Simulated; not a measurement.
**HfGe (zincblende type): how the settings move a single-point run**

How sensitive is a single-point run of HfGe (zincblende type) to its settings? A reference run comes first, then one run with altered input.

Computed with an electronic-structure code (reference: DFT, LDA, all-electron PAW with datasets made for the crystal, scalar-relativistic, unless a step's input says otherwise).

1 further run of the same task is left out (it didn't finish). Runs told in other sessions of the task aren't counted.

## (1) The system as given

The structure is cubic, space group F-43m (No. 216). Conventional cell: a = 5.025 Å, b = 5.025 Å, c = 5.025 Å, α = 90.00°, β = 90.00°, γ = 90.00°. Around Hf (site symmetry -43m) lie 4 Ge at 2.18 Å. Around Ge (site symmetry -43m) lie 4 Hf at 2.18 Å.

Structure file:

```xyz
2
Lattice="0.0000 2.5127 2.5127 2.5127 0.0000 2.5127 2.5127 2.5127 0.0000" Properties=species:S:1:pos:R:3 pbc="T T T"
Hf    0.0000    0.0000    0.0000
Ge    1.2563    1.2563    1.2563
```

## (2) The reference run

input.yaml

```yaml
crystal:
  lattice:
    - [0.0, 2.5126563449, 2.5126563449]
    - [2.5126563449, 0.0, 2.5126563449]
    - [2.5126563449, 2.5126563449, 0.0]
  atoms:
    - { symbol: Hf, position: [0.0, 0.0, 0.0] }
    - { symbol: Ge, position: [0.25, 0.25, 0.25] }
kpoints:
  mp_grid: { grid: [11, 11, 11] }
scf:
  occupations: { method: fermi_dirac, width: 0.05 }
hamiltonian:
  xc: lda
  pseudopotentials: { kind: all_electron, datasets: crystal }
output:
  forces: true
  stress: true
  eigenvalues: true
```

Started as:

```console
$ dft run input.yaml --threads 1 --pin off --max-ram 2048MiB --backend cpu --events-out ev --progress --plain --runs-dir out
```

From the output:

```text
[...]
Basis set: ecut = 460 eV, 725 PW (Γ)
[...]
k-points: 56 of 1331 (time reversal used)
[...]
SCF iter   1: F=—  HF=-467038.452925 eV  |F-HF|=—  |Δ(HF+E_count)|=         —  Δρ=6.49e-2  dr2=9.79e-1  ethr=2.46e-3  ⟨swp⟩=2.7  Hψ=6444  notcnv=0
preconditioner: auto → none  [insulator: Δε(μ)=0.116 eV  Ē_g=20.017 eV  σ=0.050 eV  W_gap=0.52  n_scr=14 (ndim 8)  ℏωp=40.6 eV  f_vac=0.000  D(μ)=0.41/eV (n_scr^D=0)  ε∞_Penn≈5.1]
[...]
SCF iter   2: F=—  HF=-467038.046304 eV  |F-HF|=—  |Δ(HF+E_count)|=   4.07e-1  Δρ=2.40e-2  dr2=9.29e-2  ethr=2.34e-4  ⟨swp⟩=2.4  Hψ=5722  notcnv=0  defer=5
[...]
SCF iter   8: F=—  HF=-467037.991761 eV  |F-HF|=—  |Δ(HF+E_count)|=   6.30e-6  Δρ=9.95e-6  dr2=1.79e-8  ethr=1.15e-8  ⟨swp⟩=3.0  Hψ=3613  notcnv=0
SCF iter   9: F=-467037.991761 eV  HF=-467037.991761 eV  |F-HF|=8.73e-9  |Δ(HF+E_count)|=   2.57e-8  Δρ=4.06e-6  dr2=3.99e-9  ethr=4.47e-11  ⟨swp⟩=3.4  Hψ=3359  notcnv=0
[...]
SCF converged after 9 iterations
Free energy (F): -467037.991757 eV
[...]
E sigma→0 (E₀):  -467037.989492 eV
[...]
Fermi energy:    21.267366 eV
[...]
  P = ⅓ Tr σ = 97.1222 GPa (971.222 kbar)
[...]
```

Run time: 32 s. Hardware: 1 thread of Arm Neoverse V1, shared host; peak memory 0.7 GiB.

## (3) Variant: mp_grid.grid [4, 4, 4], preconditioner resta

Edit input.yaml of step 2 so:

```diff
@@ -9,5 +9,6 @@
 kpoints:
-  mp_grid: { grid: [11, 11, 11] }
+  mp_grid: { grid: [4, 4, 4] }
 scf:
   occupations: { method: fermi_dirac, width: 0.05 }
+  mixing: { preconditioner: resta }
 hamiltonian:
```

Started as:

```console
$ dft run input.yaml --threads 1 --pin off --max-ram 2048MiB --backend cpu --events-out ev --progress --plain --runs-dir out
```

The program printed:

```text
hamiltonian.pseudopotentials.datasets: crystal makes datasets for this crystal and solves the spheres of its atoms anew in each pass: cutoff 460.0 eV, the density's 1840.0 eV; for an error of 0.50 meV an atom under PBE, 1.0 meV for the cell; an energy difference from a run of another recipe may be off by several times the error for the cell, under r2SCAN by more, where some 0.1 meV an atom stays at smaller errors; Ge in spheres of 1.032 Å, 14 of its electrons in bands, 8 on its site; Hf in spheres of 1.138 Å, 26 of its electrons in bands; only band paths and densities of states list, in semicore columns, the levels of the semicore shells that are solved separately: 3s of Ge, 3p of Ge
Engine: dft
Pseudopotentials: kind: all_electron
Pseudopotential: Hf, paw, valence charge 26, recommended cutoff 460 eV (normal), Koelling and Harmon's equation, gaussian nucleus
Pseudopotential: Ge, paw, valence charge 22, recommended cutoff 460 eV (normal), Koelling and Harmon's equation, gaussian nucleus
Functional definition: SPW92
  exchange = slater_x
  correlation = pw_c
Crystal: 2 atoms, lattice volume = 31.727 Å³
Basis set: ecut = 460 eV, 725 PW (Γ)
Bands: 24, of which v1, the nominal top of the filled ones, is band 20 counted from 1 (19 counted from 0)
Symmetry: 24 space group operations
Space group: F-43m (ITA 216), of the structure as read, at distance tolerance 3.2e-5 Å
k-points: 8 of 64 (time reversal used)
Non-local potential: Hf, projectors of the file, l = 0: 2, l = 1: 2, l = 2: 1, l = 3: 2
Non-local potential: Ge, projectors of the file, l = 0: 1, l = 1: 1, l = 2: 2
PAW form: soft (Blöchl's): semilocal exchange-correlation on the pseudo side does not see the compensation charge
PAW one-centre angular grid: Hf, 590 points (default); XC on its mesh's 1761 points in the sphere
PAW one-centre angular grid: Ge, 590 points (default); XC on its mesh's 1815 points in the sphere
Initial density: superposition of atomic densities (neutral atoms: chi_scale 0, normalization atom)
Initial wavefunctions: pseudopotential atomic-orbital guess
Functional: x = slater, c = lda
iter 1 solved again at ethr=2.21e-3 eV; its pass at ethr=1.00e-1 eV (dr2=8.85e-1 eV) is discarded
SCF iter   1: F=—  HF=-467038.629359 eV  |F-HF|=—  |Δ(HF+E_count)|=         —  Δρ=6.31e-2  dr2=8.88e-1  ethr=2.21e-3  ⟨swp⟩=3.4  Hψ=930  notcnv=0
preconditioner: resta → Resta (q_TF=auto, 2.836 Å⁻¹)  ε∞=5.1, the Penn estimate 5.107229217106619  [insulator: Δε(μ)=0.514 eV  Ē_g=20.052 eV  σ=0.050 eV  W_gap=0.50  ℏωp=40.6 eV]
SCF iter   2: F=—  HF=-467038.307369 eV  |F-HF|=—  |Δ(HF+E_count)|=   3.22e-1  Δρ=3.51e-2  dr2=2.76e-1  ethr=2.21e-3  ⟨swp⟩=2.5  Hψ=390  notcnv=0
preconditioner: resta → none: no Penn estimate of ε∞ (the spectrum reads as a metal's), so the residual is mixed unfiltered; type scf.mixing.eps_inf to filter at a value of your own  [metal: Δε(μ)=0.618 eV  Ē_g=20.132 eV  σ=0.050 eV  W_gap=0.50  ℏωp=40.6 eV]
iter 3 solved again at ethr=4.09e-6 eV; its pass at ethr=6.91e-4 eV (dr2=1.64e-3 eV) is discarded
SCF iter   3: F=—  HF=-467038.189007 eV  |F-HF|=—  |Δ(HF+E_count)|=   1.18e-1  Δρ=3.29e-3  dr2=1.43e-3  ethr=4.09e-6  ⟨swp⟩=3.4  Hψ=900  notcnv=0
eigensolver tolerance schedule: the retry pair's looser diagonalisation over-reported the residual by 0.14 of it (diagonalisation noise at 0.14 of the residual, at the tolerance the schedule requests for it); recorded, not acted on — ethr = c·dr2/N_el stays at c = 1.0e-1
SCF iter   4: F=—  HF=-467038.187682 eV  |F-HF|=—  |Δ(HF+E_count)|=   1.32e-3  Δρ=2.40e-3  dr2=1.86e-3  ethr=3.58e-6  ⟨swp⟩=3.9  Hψ=554  notcnv=0
SCF iter   5: F=—  HF=-467038.189104 eV  |F-HF|=—  |Δ(HF+E_count)|=   1.42e-3  Δρ=5.37e-4  dr2=8.89e-5  ethr=3.58e-6  ⟨swp⟩=3.0  Hψ=502  notcnv=0
SCF iter   6: F=—  HF=-467038.189101 eV  |F-HF|=—  |Δ(HF+E_count)|=   3.02e-6  Δρ=3.40e-4  dr2=2.54e-5  ethr=2.22e-7  ⟨swp⟩=3.5  Hψ=574  notcnv=0
SCF iter   7: F=—  HF=-467038.189082 eV  |F-HF|=—  |Δ(HF+E_count)|=   1.85e-5  Δρ=7.54e-5  dr2=1.65e-6  ethr=6.36e-8  ⟨swp⟩=3.0  Hψ=512  notcnv=0
SCF iter   8: F=—  HF=-467038.189080 eV  |F-HF|=—  |Δ(HF+E_count)|=   1.75e-6  Δρ=3.32e-5  dr2=4.25e-7  ethr=4.11e-9  ⟨swp⟩=3.0  Hψ=467  notcnv=0
SCF iter   9: F=-467038.189080 eV  HF=-467038.189080 eV  |F-HF|=3.73e-9  |Δ(HF+E_count)|=   2.86e-7  Δρ=3.31e-6  dr2=3.71e-9  ethr=1.06e-9  ⟨swp⟩=3.0  Hψ=476  notcnv=0
SCF 1 converged in 9 iterations: F = -467038.189077 eV  dr2 = 3.71e-9
  Residual-converged pass: ⟨swp⟩=4.0  Hψ=445  notcnv=0  max |occ|·‖R‖ = 5.1e-6 eV (tolerance 5.3e-6 eV)  dr2=4.48e-9  dr2_onsite=3.80e-9  max |Δocc| = 7.4e-12
SCF converged after 9 iterations
Free energy (F): -467038.189077 eV
Harris-Foulkes:  -467038.189077 eV  (|F-HF|=3.73e-9)
Internal energy: -467038.182578 eV  (E = F + TS)
E sigma→0 (E₀):  -467038.185828 eV
Entropy (-TS):   -0.006499 eV (-3.249 meV/atom)
Past the cutoff: the bands carry plane waves up to 1.75 times it, of which those up to 1.5 times it add -0.000436 eV an atom, each by itself; the spheres take 0.000585 eV an atom off the energy for waves past 1.75 times it
By the cutoff:   a pressure is off by up to 0.012 GPa (1.2 times the spheres' own share and the shells' term, over an atom's volume, and 0.004 GPa: a bound that held against runs at twice the plane waves)
Past the cutoffs: a stress includes 0.0031 GPa for waves and charges beyond them, in addition to the slope of what the spheres take
In the spheres:  the bands' charges fall short by 2.4e-7 e at most (sound up to 1e-3), those of shells solved beside the bands by 3.6e-8 e (sound up to 5e-4)
Fermi energy:    21.147745 eV
--- Per-component energies (eV) ---
  The terms above E_closure are by the made datasets' own strengths, without shells solved beside the bands.
--- Forces (eV/Å), atoms counted from 1 ---
  atom   1  Hf     0.00000000    -0.00000000     0.00000000
  atom   2  Ge     0.00000000    -0.00000000     0.00000000
  max |Σ_I F_I| component: 4.44e-16 eV/Å
--- Stress (GPa, compression-positive) ---
       94.130604       0.000000      -0.000000
        0.000000      94.130604       0.000000
       -0.000000       0.000000      94.130604
  P = ⅓ Tr σ = 94.1306 GPa (941.306 kbar)
  It holds what live shells' own plane waves past their cutoff add
--- Band table (eV; the first three rows and the last of 8) ---
  k-point 0: bands = ["-40.0108", "-9.1210", "-9.1210", "-9.1210", "-3.2986", "-3.2986", "-3.0679", "-3.0679", "-3.0679", "9.2020", "10.0429", "10.0429", "10.0429", "10.0941", "10.0941", "10.0941", "10.3758", "18.5410", "18.5410", "18.5410", "23.3150", "23.3150"]
  k-point 1: bands = ["-40.0023", "-9.2392", "-9.1243", "-9.1243", "-3.3025", "-3.3025", "-3.2163", "-3.1014", "-3.1014", "9.7705", "10.0509", "10.0525", "10.0525", "10.0815", "10.0815", "10.0949", "11.0491", "17.5659", "19.0129", "19.0129", "23.0400", "23.0400"]
  k-point 2: bands = ["-39.9937", "-9.3534", "-9.1277", "-9.1277", "-3.3558", "-3.3001", "-3.3001", "-3.1404", "-3.1404", "9.9344", "10.0473", "10.0473", "10.0766", "10.0865", "10.0865", "10.0957", "12.2331", "17.3602", "19.1092", "19.1092", "24.4238", "24.4238"]
  k-point 7: bands = ["-39.9880", "-9.2715", "-9.2555", "-9.1559", "-3.3396", "-3.3389", "-3.2743", "-3.2716", "-3.1672", "10.0248", "10.0325", "10.0556", "10.0713", "10.0790", "10.0812", "10.0841", "13.3846", "17.1704", "18.7019", "20.2251", "22.1169", "24.3180"]
```

Run time: 7.9 s. Hardware: 1 thread of Arm Neoverse V1, shared host; peak memory 0.51 GiB.

Changing the k-point mesh and mixing moves the energy by -98.7 meV/atom, and the pressure goes from 97.1 to 94.1 GPa. Mixing only sets the path, so the shift comes from the other change. The energy is not variational in the mesh, so the sign tells nothing. The other settings changed steer the path, not the converged energy, so the shift is the mesh's. Cost: 7.9 s against 32 s. These settings are too coarse to quote as the system's properties.

## (4) Comparison

| run | ending | energy change | pressure (GPa) | gap (eV) | force (eV/Å) | cycles | time |
| --- | --- | --- | --- | --- | --- | --- | --- |
| reference | converged | 0 | 97.1 | 0.00 | 0.00 | 9 | 32 s |
| 1: mp_grid.grid [4, 4, 4], preconditioner resta | converged | -98.7 meV/atom | 94.1 | 0.00 | 0.00 | 9 | 7.9 s |

Residual by cycle in the longest SCF loop of each run; runs are numbered as in the table. The quantity is the density residual dr2, in eV.

| cycle | reference | run 1 |
| --- | --- | --- |
| 1 | 0.979 | 0.888 |
| 2 | 0.0929 | 0.276 |
| 3 | 0.0241 | 0.00143 |
| 4 | 4.7e-4 | 0.00186 |
| 5 | 3.7e-5 | 8.9e-5 |
| 6 | 9.5e-6 | 2.5e-5 |
| 7 | 4.6e-6 | 1.7e-6 |
| 8 | 1.8e-8 | 4.3e-7 |
| 9 | 4.0e-9 | 3.7e-9 |

**Reading.** Changing the k-point mesh and mixing moves the energy by -98.7 meV/atom, and the pressure goes from 97.1 to 94.1 GPa. Mixing only sets the path, so the shift comes from the other change. Sampling errors of the energy have no fixed sign. The other settings changed steer the path, not the converged energy, so the shift is the mesh's. Cost: 7.9 s against 32 s. The structure is not at rest: the sound run finds 97 GPa, so these are no properties of the relaxed crystal. 
